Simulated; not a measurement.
# C3H4BrF: the cost of one run

Computed with an electronic-structure code, driven from Python. The levels of theory stand in the script.

## 1. The structure

Bond lengths: F1–C2 1.450 Å, C2–Br3 1.918 Å, C2–C4 1.499 Å, C2–C5 1.484 Å, C4–C5 1.543 Å, C4–H6 1.038 Å, C4–H7 1.098 Å, C5–H8 1.041 Å, C5–H9 1.142 Å. Angles (14 of 18 angles, heavy atoms first): F1–C2–Br3 115.9°, F1–C2–C4 114.1°, F1–C2–C5 116.7°, Br3–C2–C4 119.4°, Br3–C2–C5 117.8°, C4–C2–C5 62.3°, C2–C4–C5 58.4°, C2–C5–C4 59.3°, C2–C4–H6 122.2°, C2–C4–H7 117.1°, C5–C4–H6 119.2°, C5–C4–H7 113.3°, C2–C5–H8 119.7°, C2–C5–H9 117.7°.

c3h4brf.xyz, read by the script:

```xyz
9

F     1.68670   -1.03850    0.31150
C     0.43840   -0.60820   -0.28880
Br   -0.12180   -1.57970   -1.84420
C     0.20260    0.87050   -0.21990
C    -0.61310   -0.11940    0.63730
H     0.86800    1.51550    0.24790
H    -0.37990    1.32260   -1.03320
H    -1.61580   -0.29340    0.41800
H    -0.37660   -0.11570    1.75440
```

## 2. Script

methods.py reads:

```python
"""One geometry of C3H4BrF, method by method."""

from pathlib import Path
import argparse

import dft as az
import numpy as np

parser = argparse.ArgumentParser(description="One geometry of C3H4BrF, method by method.")
parser.add_argument("--basis-set", required=True, help="Gaussian basis set")
args = parser.parse_args()

system = az.Crystal.molecule_from_extxyz("c3h4brf.xyz")

job = system.calculation().basis(gaussian=args.basis_set)

print("functional    E (Ha)        dipole (D)   HOMO (eV)  LUMO (eV)")
for name in ["r2scan0", "pbe", "revpbe", "pbe0"]:
    summary = job.functional(name).forces().orbitals().run(threads=1, runs_dir="runs").report
    lines = Path(summary["orbitals_path"]).read_text().splitlines()
    field_of = lambda key: [line.split("=")[1].strip() for line in lines if line.startswith(key)]
    orbitals = [(27.211386 * float(e), s, float(n)) for e, s, n in zip(field_of("Ene="), field_of("Spin="), field_of("Occup="))]
    homo = max(e for e, _, n in orbitals if n > 0.5)
    lumo = min(e for e, _, n in orbitals if n < 0.5)
    dipole = 4.803205 * np.linalg.norm(summary["charge_distribution"]["dipole_moment_e_ang"])
    print(f"{name:10s} {summary['free_energy_ev'] / 27.211386246:14.6f} {dipole:9.3f} {homo:11.3f} {lumo:10.3f}")
```

## 3. What the engine is handed

The package turns the script's settings into the engine's input (first run):

```yaml
crystal:
  periodic: [false, false, false]
  atoms:
    - { symbol: F, position_ang: [1.6867, -1.0385, 0.3115] }
    - { symbol: C, position_ang: [0.4384, -0.6082, -0.2888] }
    - { symbol: Br, position_ang: [-0.1218, -1.5797, -1.8442] }
    - { symbol: C, position_ang: [0.2026, 0.8705, -0.2199] }
    - { symbol: C, position_ang: [-0.6131, -0.1194, 0.6373] }
    - { symbol: H, position_ang: [0.868, 1.5155, 0.2479] }
    - { symbol: H, position_ang: [-0.3799, 1.3226, -1.0332] }
    - { symbol: H, position_ang: [-1.6158, -0.2934, 0.418] }
    - { symbol: H, position_ang: [-0.3766, -0.1157, 1.7544] }
basis:
  gaussian:
    orbitals: def2-SVP
hamiltonian:
  xc: r2scan0
output:
  orbitals: {}
  forces: true
```

## 4. Launch

Run with:

```sh
python methods.py --basis-set def2-SVP
```

What time and memory should one allow on 1 thread of Arm Neoverse V2, shared host?

About 18 s, with a peak of 0.33 GiB.
